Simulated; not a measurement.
# Sc3Be: one candidate structure, part 2 of 2

Aim: relax Sc3Be from this start, Cu3Pd type (P4/mmm, No. 123), and see where it ends.

DFT PBE, scalar-relativistic, plane waves, PAW. Earlier steps stand in the parts before.

## Step 5: Ranking

What follows sums up all 2 parts. Changes of volume or cell count from the first structure of part 1.

Formation energies count from the elements, computed with the same settings in runs not shown here.

Rows marked E are candidates relaxed earlier by the same steps.

| candidate | start | space group at the end | atoms | volume (Å³/atom) | energy above the lowest (meV/atom) | gap on the mesh (eV) | formation energy (eV/atom) |
| --- | --- | --- | --- | --- | --- | --- | --- |
| E2 | Cu3Au (L1_2) type (Pm-3m, No. 221) | Pm-3m | 4 | 20.06 | 0.0 | 0.00 | +0.140 |
| A | Cu3Pd type (P4/mmm, No. 123) | Pm-3m | 4 | 20.06 | 0.0 | 0.00 | +0.140 |
| E1 | A15 type (Pm-3n, No. 223) | Pm-3n | 8 | 20.12 | 43.7 | 0.00 | +0.184 |

**Reading.** E2 and A end within 0.1 meV/atom of each other in the same space group, most likely the same structure. Other structures, not tried here, may lie lower. Candidate A ended in another space group than at the start: P4/mmm to Pm-3m. The lowest formation energy here, +0.14 eV/atom, is positive, so the elements lie lower than the structures tried; another structure of the compound can lie lower.

Wall times: PBE single point (4 atoms), 1 s; PBE cell relaxation (4 runs, 4 to 8 atoms), 5.8 to 46 s each. They ran on one thread of Intel Xeon 6975P-C (Granite Rapids). Launch command: `dft run input.yaml --threads 1 --pin off --max-ram 2560MiB --backend cpu --events-out ev --progress --plain --runs-dir out`. The times give a sense of scale, and aren't a controlled comparison. The hosts were shared, so the times are rough. The program was a development build.
